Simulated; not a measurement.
# Sb3S: which structure is lowest

Aim: relax 2 candidate structures of Sb3S by the same steps and rank them by energy.

Method: DFT PBE, scalar-relativistic, plane waves, PAW.

## 1. The starting structure

It takes space group Pm-3m (No. 221, cubic). The conventional cell has a = 4.676 Å, b = 4.676 Å, c = 4.676 Å, α = 90.00°, β = 90.00°, γ = 90.00°. Around Sb (site symmetry 4/mmm) lie 8 Sb at 3.31 Å and 4 S at 3.31 Å. Around S (site symmetry m-3m) lie 12 Sb at 3.31 Å.

As a file:

```
Sb S
1.0
     4.67648    0.00000    0.00000
     0.00000    4.67648    0.00000
     0.00000    0.00000    4.67648
Sb S
3 1
Cartesian
  0.0000 2.3382 2.3382
  2.3382 0.0000 2.3382
  2.3382 2.3382 0.0000
  0.0000 0.0000 0.0000
```

This is candidate A: Cu3Au (L1_2) type (Pm-3m, No. 221).

## 2. Probe: one point at the start (candidate A)

Contents of input.yaml:

```yaml
crystal:
  lattice:
    - [4.6764806029, 0.0, 0.0]
    - [0.0, 4.6764806029, 0.0]
    - [0.0, 0.0, 4.6764806029]
  atoms:
    - { symbol: Sb, position: [0.0, 0.5, 0.5] }
    - { symbol: Sb, position: [0.5, 0.0, 0.5] }
    - { symbol: Sb, position: [0.5, 0.5, 0.0] }
    - { symbol: S, position: [0.0, 0.0, 0.0] }
basis:
  ecutwfc: 420
kpoints:
  mp_grid: { grid: [4, 4, 4] }
hamiltonian:
  xc: pbe
scf:
  occupations: { method: gaussian, width: 0.1 }
  lower_state_search: "off"
output:
  forces: true
  stress: true
  eigenvalues: true
```

Command:

```bash
dft run input.yaml --threads 1 --pin off --max-ram 2560MiB --backend cpu --events-out ev --progress --plain --runs-dir out
```

What it wrote, cut to the lines that bear on the results:

```text
Warning: RAYON_NUM_THREADS=1 ignored (pool sized by the plan → 1); use --threads N
[...]
Pseudopotentials: kind: paw
Pseudopotential: Sb, paw, valence charge 15, recommended cutoff 420 eV (normal), Sb.paw
Pseudopotential: S, paw, valence charge 6, recommended cutoff 420 eV (normal), S.paw
Functional definition: PBE
[...]
Crystal: 4 atoms, lattice volume = 102.272 Å³
Basis set: ecut = 420 eV, 2007 PW (Γ), exchange–correlation on 64×64×64 points (8 copies of the dense FFT grid, shifted against one another)
Bands: 31, of which v1, the nominal top of the filled ones, is band 26 counted from 1 (25 counted from 0)
Symmetry: 48 space group operations
Space group: Pm-3m (ITA 221), of the structure as read, at distance tolerance 4.7e-5 Å
[...]
SCF converged after 7 iterations
Free energy (F): -20353.690027 eV
[...]
E sigma→0 (E₀):  -20353.675802 eV
Entropy (-TS):   -0.028449 eV (-7.112 meV/atom)
Fermi energy:    10.355877 eV
[...]
--- Forces (eV/Å), atoms counted from 1 ---
  atom   1  Sb     0.00000000     0.00000000    -0.00000000
  atom   2  Sb     0.00000000    -0.00000000    -0.00000000
  atom   3  Sb    -0.00000000    -0.00000000     0.00000000
  atom   4  S     -0.00000000     0.00000000     0.00000000
[...]
--- Stress (GPa, compression-positive) ---
       -2.308005       0.000000       0.000000
       -0.000000      -2.308005      -0.000000
        0.000000      -0.000000      -2.308005
  P = ⅓ Tr σ = -2.3080 GPa (-23.080 kbar)
--- Band table (eV; the first three rows and the last of 10) ---
[...]
```

Wall time 1.9 s (1 thread of Intel Xeon Platinum 8488C (Sapphire Rapids), shared host); peak memory 0.38 GiB.

The probe gives pressure -2.3 GPa, largest force 0.00 eV/Å, gap on this mesh none (metal). The gap decides the next run's mesh: 10×10×10 points.

## 3. Full relaxation (candidate A)

Changes to input.yaml since step 2:

```diff
@@ -13,3 +13,3 @@
 kpoints:
-  mp_grid: { grid: [4, 4, 4] }
+  mp_grid: { grid: [10, 10, 10] }
 hamiltonian:
@@ -18,3 +18,2 @@
   occupations: { method: gaussian, width: 0.1 }
-  lower_state_search: "off"
 output:
@@ -23 +22,6 @@
   eigenvalues: true
+relax:
+  adjacent_minimum: "off"
+  f_tol: 0.01
+  max_steps: 80
+  cell: { stress_tol: 0.05 }
```

Command:

```bash
dft run input.yaml --threads 1 --pin off --max-ram 2560MiB --backend cpu --events-out ev --progress --plain --runs-dir out
```

What it wrote:

```text
Warning: RAYON_NUM_THREADS=1 ignored (pool sized by the plan → 1); use --threads N
Engine: dft, x86_64-unknown-linux-gnu
[... 4 set-up lines as earlier in the session ...]
  parameter kappa = 0.804
  parameter beta = 0.06672455060314922
  exchange = pbe_x(kappa = kappa, mu = beta*pi^2/3)
  correlation = pbe_c(beta = beta)
Crystal: 4 atoms, lattice volume = 102.272 Å³
Basis set: ecut = 420 eV, 2007 PW (Γ), exchange–correlation on 64×64×64 points (8 copies of the dense FFT grid, shifted against one another)
Bands: 31, of which v1, the nominal top of the filled ones, is band 26 counted from 1 (25 counted from 0)
[... 2 set-up lines as earlier in the session ...]
k-points: 56 of 1000
Non-local potential: Sb, projectors of the file, l = 0: 2, l = 1: 2, l = 2: 2, l = 3: 2
Non-local potential: S, projectors of the file, l = 0: 2, l = 1: 2, l = 2: 2
PAW form: soft (Blöchl's): semilocal exchange-correlation on the pseudo side does not see the compensation charge
PAW one-centre angular grid: Sb, 590 points (default); XC on 64 Gauss nodes
PAW one-centre angular grid: S, 110 points (default); XC on 64 Gauss nodes
Initial density: superposition of atomic densities (neutral atoms: chi_scale 0, normalization atom), corrected by the library's trained network
Initial wavefunctions: pseudopotential atomic-orbital guess
Functional: x = pbe(κ = 0.804, μ = 0.2195149727645171), c = pbe(β = 0.06672455060314922)
SCF iter   1: F=—  HF=-20353.774484 eV  |F-HF|=—  |Δ(HF+E_count)|=         —  Δρ=1.73e-3  dr2=7.87e-3  ethr=1.77e-3  ⟨swp⟩=6.6  Hψ=7399  notcnv=0
preconditioner: auto → Kerker (q_TF=auto, 2.430 Å⁻¹)  [metal: Δε(μ)=0.023 eV  Ē_g=7.412 eV  σ=0.100 eV  W_gap=0.13  n_scr=26 (ndim 8)  ℏωp=16.8 eV  f_vac=0.000  D(μ)=4.34/eV (n_scr^D=32)]
SCF iter   2: F=—  HF=-20353.772117 eV  |F-HF|=—  |Δ(HF+E_count)|=   2.37e-3  Δρ=9.07e-4  dr2=1.63e-3  ethr=1.54e-5  ⟨swp⟩=2.0  Hψ=3425  notcnv=0
SCF iter   3: F=—  HF=-20353.772145 eV  |F-HF|=—  |Δ(HF+E_count)|=   2.79e-5  Δρ=4.34e-4  dr2=4.35e-4  ethr=3.20e-6  ⟨swp⟩=1.7  Hψ=2007  notcnv=0
SCF iter   4: F=—  HF=-20353.772133 eV  |F-HF|=—  |Δ(HF+E_count)|=   1.20e-5  Δρ=1.37e-4  dr2=4.24e-5  ethr=8.53e-7  ⟨swp⟩=2.0  Hψ=2270  notcnv=0
SCF iter   5: F=—  HF=-20353.772228 eV  |F-HF|=—  |Δ(HF+E_count)|=   9.49e-5  Δρ=5.94e-5  dr2=2.46e-6  ethr=8.31e-8  ⟨swp⟩=2.0  Hψ=2148  notcnv=0
SCF iter   6: F=-20353.772229 eV  HF=-20353.772229 eV  |F-HF|=1.33e-8  |Δ(HF+E_count)|=   1.17e-6  Δρ=1.08e-5  dr2=8.39e-8  ethr=1.96e-10  ⟨swp⟩=5.1  Hψ=8099  notcnv=0
SCF 1 converged in 6 iterations: F = -20353.772229 eV  dr2 = 8.39e-8
relax step   1: F+E_penalty+E_count = -20353.77222898 eV  Δ(F+E_penalty+E_count) = +0.000e0 eV  max|allowed force component| = 2.263e-28 eV/Å  Δτ_max = 0.0000 Å  P = -2.088 GPa  Ω = 102.272 Å³  (6 SCF iters, dr2 threshold 1.00e-7 eV, accepted)
Crystal: 4 atoms, lattice volume = 96.992 Å³
Basis set: ecut = 420 eV, 1863 PW (Γ), exchange–correlation on 64×64×64 points (8 copies of the dense FFT grid, shifted against one another)
Initial density: handed on by an earlier stage of this run
Initial wavefunctions: those handed on with the density
iter 1 solved again at ethr=5.15e-6 eV; its pass at ethr=3.10e-3 eV (dr2=2.63e-3 eV) is discarded
SCF iter   1: F=—  HF=-20353.793625 eV  |F-HF|=—  |Δ(HF+E_count)|=         —  Δρ=8.58e-4  dr2=2.40e-3  ethr=5.15e-6  ⟨swp⟩=2.1  Hψ=9485  notcnv=0
preconditioner: auto → Kerker (q_TF=auto, 2.451 Å⁻¹)  [metal: Δε(μ)=0.017 eV  Ē_g=7.685 eV  σ=0.100 eV  W_gap=0.10  n_scr=26 (ndim 8)  ℏωp=17.3 eV  f_vac=0.000  D(μ)=4.06/eV (n_scr^D=32)]
SCF iter   2: F=—  HF=-20353.793352 eV  |F-HF|=—  |Δ(HF+E_count)|=   2.73e-4  Δρ=4.31e-4  dr2=5.04e-4  ethr=4.71e-6  ⟨swp⟩=1.1  Hψ=1745  notcnv=0
SCF iter   3: F=—  HF=-20353.793278 eV  |F-HF|=—  |Δ(HF+E_count)|=   7.45e-5  Δρ=1.81e-4  dr2=7.66e-5  ethr=9.88e-7  ⟨swp⟩=1.1  Hψ=1745  notcnv=0
SCF iter   4: F=—  HF=-20353.793388 eV  |F-HF|=—  |Δ(HF+E_count)|=   1.11e-4  Δρ=3.91e-5  dr2=1.63e-6  ethr=1.50e-7  ⟨swp⟩=2.0  Hψ=2250  notcnv=0
SCF iter   5: F=-20353.793389 eV  HF=-20353.793389 eV  |F-HF|=1.86e-8  |Δ(HF+E_count)|=   5.11e-7  Δρ=7.83e-6  dr2=6.75e-8  ethr=7.84e-10  ⟨swp⟩=6.4  Hψ=7148  notcnv=0
SCF 2 converged in 5 iterations: F = -20353.793389 eV  dr2 = 6.75e-8
relax step   2: F+E_penalty+E_count = -20353.79338894 eV  Δ(F+E_penalty+E_count) = -2.116e-2 eV  max|allowed force component| = 1.259e-29 eV/Å  Δτ_max = 0.0000 Å  P = +1.014 GPa  Ω = 96.992 Å³  energy of the carried Pulay correction = +1.032e-3 eV  (5 SCF iters, dr2 threshold 4.00e-7 eV, accepted)
Crystal: 4 atoms, lattice volume = 98.657 Å³
Basis set: ecut = 420 eV, 1935 PW (Γ), exchange–correlation on 64×64×64 points (8 copies of the dense FFT grid, shifted against one another)
iter 1 solved again at ethr=6.45e-7 eV; its pass at ethr=3.10e-3 eV (dr2=3.29e-4 eV) is discarded
SCF iter   1: F=—  HF=-20353.797848 eV  |F-HF|=—  |Δ(HF+E_count)|=         —  Δρ=2.77e-4  dr2=2.53e-4  ethr=6.45e-7  ⟨swp⟩=2.3  Hψ=10204  notcnv=0
preconditioner: auto → Kerker (q_TF=auto, 2.444 Å⁻¹)  [metal: Δε(μ)=0.041 eV  Ē_g=7.594 eV  σ=0.100 eV  W_gap=0.23  n_scr=26 (ndim 8)  ℏωp=17.1 eV  f_vac=0.000  D(μ)=4.13/eV (n_scr^D=32)]
SCF iter   2: F=—  HF=-20353.797936 eV  |F-HF|=—  |Δ(HF+E_count)|=   8.79e-5  Δρ=1.42e-4  dr2=5.50e-5  ethr=4.95e-7  ⟨swp⟩=1.1  Hψ=1740  notcnv=0
SCF iter   3: F=—  HF=-20353.797928 eV  |F-HF|=—  |Δ(HF+E_count)|=   7.60e-6  Δρ=5.86e-5  dr2=8.31e-6  ethr=1.08e-7  ⟨swp⟩=1.2  Hψ=1749  notcnv=0
SCF iter   4: F=-20353.797927 eV  HF=-20353.797927 eV  |F-HF|=2.05e-8  |Δ(HF+E_count)|=   1.08e-6  Δρ=1.29e-5  dr2=1.67e-7  ethr=7.84e-10  ⟨swp⟩=4.1  Hψ=7160  notcnv=0
SCF 3 converged in 4 iterations: F = -20353.797927 eV  dr2 = 1.67e-7
relax step   3: F+E_penalty+E_count = -20353.79792711 eV  Δ(F+E_penalty+E_count) = -4.538e-3 eV  max|allowed force component| = 1.755e-29 eV/Å  Δτ_max = 0.0000 Å  P = -0.061 GPa  Ω = 98.657 Å³  energy of the carried Pulay correction = +7.006e-4 eV  (4 SCF iters, dr2 threshold 4.00e-7 eV, accepted)
Crystal: 4 atoms, lattice volume = 98.561 Å³
iter 1 solved again at ethr=4.23e-9 eV; its pass at ethr=3.10e-3 eV (dr2=2.16e-6 eV) is discarded
SCF iter   1: F=—  HF=-20353.797849 eV  |F-HF|=—  |Δ(HF+E_count)|=         —  Δρ=2.29e-5  dr2=1.19e-6  ethr=4.23e-9  ⟨swp⟩=3.0  Hψ=9011  notcnv=0
preconditioner: auto → Kerker (q_TF=auto, 2.445 Å⁻¹)  [metal: Δε(μ)=0.038 eV  Ē_g=7.598 eV  σ=0.100 eV  W_gap=0.21  n_scr=26 (ndim 8)  ℏωp=17.1 eV  f_vac=0.000  D(μ)=4.13/eV (n_scr^D=32)]
SCF iter   2: F=—  HF=-20353.797965 eV  |F-HF|=—  |Δ(HF+E_count)|=   1.16e-4  Δρ=1.05e-5  dr2=1.87e-7  ethr=2.33e-9  ⟨swp⟩=1.2  Hψ=1748  notcnv=0
SCF iter   3: F=—  HF=-20353.797965 eV  |F-HF|=—  |Δ(HF+E_count)|=   4.38e-9  Δρ=3.38e-6  dr2=1.33e-8  ethr=3.66e-10  ⟨swp⟩=1.9  Hψ=1888  notcnv=0
SCF iter   4: F=-20353.797965 eV  HF=-20353.797965 eV  |F-HF|=1.38e-10  |Δ(HF+E_count)|=   1.53e-9  Δρ=5.86e-7  dr2=3.19e-10  ethr=1.83e-11  ⟨swp⟩=4.5  Hψ=5443  notcnv=0
SCF 4 converged in 4 iterations: F = -20353.797965 eV  dr2 = 3.19e-10
relax step   4: F+E_penalty+E_count = -20353.79796502 eV  Δ(F+E_penalty+E_count) = -3.791e-5 eV  max|allowed force component| = 5.581e-29 eV/Å  Δτ_max = 0.0000 Å  P = -0.002 GPa  Ω = 98.561 Å³  energy of the carried Pulay correction = +7.196e-4 eV  (4 SCF iters, dr2 threshold 9.36e-9 eV, accepted)
Initial wavefunctions: pseudopotential atomic-orbital guess (no wavefunctions were taken with the density)
iter 1 solved again at ethr=3.10e-7 eV; its pass at ethr=3.10e-3 eV (dr2=1.58e-4 eV) is discarded
SCF iter   1: F=—  HF=-20353.797093 eV  |F-HF|=—  |Δ(HF+E_count)|=         —  Δρ=3.39e-5  dr2=1.35e-7  ethr=3.10e-7  ⟨swp⟩=3.0  Hψ=11746  notcnv=0
eigensolver tolerance schedule: the retry pair's looser diagonalisation over-reported the residual by 1172.08 of it (diagonalisation noise at 0.13 of the residual, at the tolerance the schedule requests for it); recorded, not acted on — ethr = c·dr2/N_el stays at c = 1.0e-1
SCF iter   2: F=—  HF=-20353.797208 eV  |F-HF|=—  |Δ(HF+E_count)|=   1.15e-4  Δρ=1.82e-5  dr2=4.04e-8  ethr=2.64e-10  ⟨swp⟩=2.1  Hψ=3180  notcnv=0
SCF iter   3: F=—  HF=-20353.797208 eV  |F-HF|=—  |Δ(HF+E_count)|=   1.38e-7  Δρ=1.49e-6  dr2=2.02e-9  ethr=7.93e-11  ⟨swp⟩=2.0  Hψ=3162  notcnv=0
SCF iter   4: F=—  HF=-20353.797208 eV  |F-HF|=—  |Δ(HF+E_count)|=  1.89e-10  Δρ=6.84e-7  dr2=2.33e-10  ethr=3.96e-12  ⟨swp⟩=2.9  Hψ=3205  notcnv=0
SCF iter   5: F=-20353.797208 eV  HF=-20353.797208 eV  |F-HF|=2.91e-11  |Δ(HF+E_count)|=  6.18e-11  Δρ=2.05e-7  dr2=3.58e-11  ethr=1.00e-12  ⟨swp⟩=5.6  Hψ=7014  notcnv=0
SCF 5 converged in 5 iterations: F = -20353.797208 eV  dr2 = 3.58e-11
relax step   5: F+E_penalty+E_count = -20353.79720829 eV  Δ(F+E_penalty+E_count) = +7.567e-4 eV  max|allowed force component| = 3.241e-29 eV/Å  Δτ_max = 0.0000 Å  P = +0.001 GPa  Ω = 98.561 Å³  stress off target by 1.45e-3 GPa  SCF on the basis re-selected at this cell (its energy is not comparable with the rows above)  (5 SCF iters)
basis re-selected at this cell: Δ(F+E_penalty+E_count) = +7.567e-4 eV, ΔP = +0.003 GPa vs the last step (what re-selecting the basis moved, of the pressure what is left beyond the Pulay correction that the steps carried, after the strain that the cell walked since its last selection, with what the two solves' SCF thresholds leave and, on support functions, any second-order correction that the steps lacked; it is no measure of the basis error at this ecutwfc). This SCF's stress stands 1.45e-3 GPa from its target on what of the cell is left free (relax.cell.stress_tol is 5.00e-2 GPa) and its largest allowed force component is 3.24e-29 eV/Å (relax.f_tol is 1.00e-2 eV/Å): within both
SCF converged after 5 iterations
Free energy (F): -20353.797208 eV
Harris-Foulkes:  -20353.797208 eV  (|F-HF|=2.91e-11)
Internal energy: -20353.776544 eV  (E = F + TS)
E sigma→0 (E₀):  -20353.786876 eV
Entropy (-TS):   -0.020664 eV (-5.166 meV/atom)
Fermi energy:    10.903585 eV
--- Per-component energies (eV) ---
  E_band       = -442.567770
  E_kinetic    = 723.308484
  E_local      = -4568.966143  (includes V_loc(G=0)·N_el)
  E_nonlocal   = 1113.035016
  E_hartree    = 2073.456689
  E_xc         = -511.384633
  E_vxc        = -374.718746  (∫ρ·V_xc dr)
  E_paw        = -14322.861326  (= ΣΔE_a)
  E_vpaw       = -1482.139292  (= ΣTr[D̂ρ^β])
  E_aug_tail   = -0.000003  (compensation charges beyond the density's cutoff)
  E_ewald      = -4860.364628
  E_smearing   = -0.020664  (= −TS)
  E_closure    = -0.000000  (closes the sum)
  Σ components = -20353.797208   (vs F -20353.797208, Δ=0.00e0)
--- Forces (eV/Å), atoms counted from 1 ---
  atom   1  Sb    -0.00000000     0.00000000     0.00000000
  atom   2  Sb     0.00000000    -0.00000000    -0.00000000
  atom   3  Sb     0.00000000     0.00000000    -0.00000000
  atom   4  S      0.00000000     0.00000000    -0.00000000
  max |Σ_I F_I| component: 8.73e-29 eV/Å
--- Stress (GPa, compression-positive) ---
        0.001451      -0.000000      -0.000000
       -0.000000       0.001451       0.000000
       -0.000000       0.000000       0.001451
  P = ⅓ Tr σ = 0.0015 GPa (0.015 kbar)
--- Band table (eV; the first three rows and the last of 56) ---
  k-point 0: bands = ["-18.5676", "-18.5676", "-18.5676", "-18.5367", "-18.5366", "-18.5366", "-18.4959", "-18.4959", "-18.4959", "-18.4572", "-18.4511", "-18.4511", "-18.4166", "-18.4166", "-18.4166", "-2.9451", "0.4153", "3.6620", "3.6620", "5.8152", "5.8152", "5.8152", "9.9405", "9.9405", "9.9405", "11.8644", "11.8644", "11.8644", "14.4275", "15.7802", "15.7802"]
  k-point 1: bands = ["-18.5671", "-18.5641", "-18.5641", "-18.5365", "-18.5348", "-18.5347", "-18.4964", "-18.4959", "-18.4959", "-18.4588", "-18.4528", "-18.4510", "-18.4202", "-18.4202", "-18.4166", "-2.8906", "0.3708", "3.2736", "3.6859", "5.8856", "5.8856", "6.3447", "9.7854", "9.8507", "9.8507", "11.5605", "11.7098", "11.7098", "14.6768", "15.4094", "15.4731"]
  k-point 2: bands = ["-18.5659", "-18.5542", "-18.5542", "-18.5361", "-18.5298", "-18.5292", "-18.4976", "-18.4960", "-18.4960", "-18.4636", "-18.4577", "-18.4509", "-18.4308", "-18.4308", "-18.4166", "-2.7322", "0.2163", "2.6475", "3.7507", "6.0952", "6.0952", "7.3965", "9.4530", "9.5102", "9.5102", "10.9386", "11.5246", "11.5246", "14.6023", "14.9280", "14.9280"]
  k-point 55: bands = ["-18.5425", "-18.5425", "-18.5425", "-18.5342", "-18.5259", "-18.5259", "-18.5259", "-18.4861", "-18.4861", "-18.4591", "-18.4591", "-18.4591", "-18.4387", "-18.4387", "-18.4387", "-1.4658", "1.7793", "1.7793", "1.7793", "4.6646", "5.0352", "5.0352", "5.0352", "11.8740", "11.8740", "11.8740", "15.0846", "15.0846", "15.5354", "15.5354", "15.5354"]
--- Relaxed structure (4 steps of the walk, 4 accepted, 1 SCFs on fresh bases) ---
  F+E_penalty+E_count = -20353.79720829 eV   max|allowed force component| = 3.241e-29 eV/Å   (the final SCF, on the basis selected at the relaxed cell)
  cell:  # Å, volume = 98.5612 Å³
    - [4.619220002753867, -8.345696425678023e-34, 1.2839532962581572e-34]
    - [-1.861732279574328e-33, 4.619220002753867, 0.0]
    - [3.851859888774472e-34, 0.0, 4.619220002753867]
  atoms:
    - { symbol: Sb, position: [7.824830690131335e-34, 0.49999999999999994, 0.49999999999999994] }
    - { symbol: Sb, position: [0.49999999999999994, -8.23666388434266e-35, 0.49999999999999994] }
    - { symbol: Sb, position: [0.49999999999999994, 0.49999999999999994, -2.745554628112288e-35] }
    - { symbol: S, position: [-7.001164301701476e-34, 1.6473327768687384e-34, 5.491109256228693e-35] }
```

It took 36 s on 1 thread of Intel Xeon Platinum 8488C (Sapphire Rapids), shared host; peak memory 0.48 GiB.

Step by step:

| step | energy from step 1 (eV/cell) | largest force component (eV/Å) | pressure (GPa) | volume (Å³) |
| --- | --- | --- | --- | --- |
| 1 | 0.0000 | 0.0000 | -2.09 | 102.27 |
| 2 | -0.0212 | 0.0000 | 1.01 | 96.99 |
| 3 | -0.0257 | 0.0000 | -0.06 | 98.66 |
| 4 | -0.0257 | 0.0000 | 0.00 | 98.56 |
| 5 | -0.0250 | 0.0000 | 0.00 | 98.56 |

Step 1 is the start. Step 5 repeats the geometry before it on a plane-wave basis chosen anew for that cell, so its energy need not be comparable with the rows above.

|  | before | after | change |
| --- | --- | --- | --- |
| a (Å) | 4.676 | 4.619 | -1.2 % |
| b (Å) | 4.676 | 4.619 | -1.2 % |
| c (Å) | 4.676 | 4.619 | -1.2 % |
| volume (Å³/atom) | 25.57 | 24.64 | -3.6 % |
| shortest distance (Å) | 3.307 | 3.266 | -1.2 % |
| space group (0.01 Å) | Pm-3m | Pm-3m | same |

Forces and stress were held to the start's 48 operations: a distortion of lower symmetry was not tested.

## 4. Changed: eigensolver.kind davidson

Contents of input.yaml:

```yaml
crystal:
  lattice:
    - [4.6192200028, 0.0, 0.0]
    - [0.0, 4.6192200028, 0.0]
    - [0.0, 0.0, 4.6192200028]
  atoms:
    - { symbol: Sb, position: [0.0, 0.5, 0.5] }
    - { symbol: Sb, position: [0.5, 0.0, 0.5] }
    - { symbol: Sb, position: [0.5, 0.5, 0.0] }
    - { symbol: S, position: [0.0, 0.0, 0.0] }
basis:
  ecutwfc: 420
kpoints:
  mp_grid: { grid: [10, 10, 10] }
hamiltonian:
  xc: pbe
scf:
  occupations: { method: gaussian, width: 0.1 }
  eigensolver: { kind: davidson }
output:
  forces: true
  eigenvalues: true
  stress: true
```

Command:

```bash
dft run input.yaml --threads 1 --pin off --max-ram 2560MiB --backend cpu --events-out ev --progress --plain --runs-dir out
```

What it wrote, cut to the lines that bear on the results:

```text
Warning: RAYON_NUM_THREADS=1 ignored (pool sized by the plan → 1); use --threads N
[...]
[... 4 set-up lines as earlier in the session ...]
[...]
Crystal: 4 atoms, lattice volume = 98.561 Å³
[...]
--- Forces (eV/Å), atoms counted from 1 ---
  atom   1  Sb     0.00000000    -0.00000000     0.00000000
  atom   2  Sb     0.00000000    -0.00000000     0.00000000
  atom   3  Sb    -0.00000000    -0.00000000    -0.00000000
  atom   4  S     -0.00000000     0.00000000    -0.00000000
[...]
--- Stress (GPa, compression-positive) ---
        0.001459       0.000000       0.000000
        0.000000       0.001459       0.000000
        0.000000       0.000000       0.001459
  P = ⅓ Tr σ = 0.0015 GPa (0.015 kbar)
--- Band table (eV; the first three rows and the last of 56) ---
[...]
```

It took 9.8 s on 1 thread of Intel Xeon Platinum 8488C (Sapphire Rapids), shared host; peak memory 0.42 GiB.

```tsv
run	ending	energy change	pressure (GPa)	gap (eV)	force (eV/Å)	cycles	time
step 3	converged	0	0.0	0.00	0.00	-	36 s
variant	converged	0.0 meV/atom	0.0	0.00	0.00	6	9.8 s
```

Same state: the changed solver leaves the energy within 0.5 meV/atom.

## 5. Candidate B: Ni3Sn (D0_19) type (P6_3/mmc, No. 194)

Symmetry: P6_3/mmc, No. 194, hexagonal system. The conventional cell has a = 6.734 Å, b = 6.734 Å, c = 5.405 Å, α = 90.00°, β = 90.00°, γ = 120.00°. Around Sb (site symmetry mm2) lie 4 S at 3.33 to 3.37 Å and 8 Sb at 3.33 to 3.37 Å. S (site symmetry -6m2) has 12 Sb at 3.33 to 3.37 Å as nearest neighbours.

```
CELL_PARAMETERS angstrom
6.73424 0.00000 0.00000
-3.36712 5.83203 0.00000
0.00000 0.00000 5.40527
ATOMIC_POSITIONS crystal
Sb 0.83300 0.66600 0.25000
Sb 0.16700 0.83300 0.75000
Sb 0.33400 0.16700 0.25000
Sb 0.16700 0.33400 0.75000
Sb 0.83300 0.16700 0.25000
Sb 0.66600 0.83300 0.75000
S 0.33333 0.66667 0.25000
S 0.66667 0.33333 0.75000
```

[end of part 1 of 4]
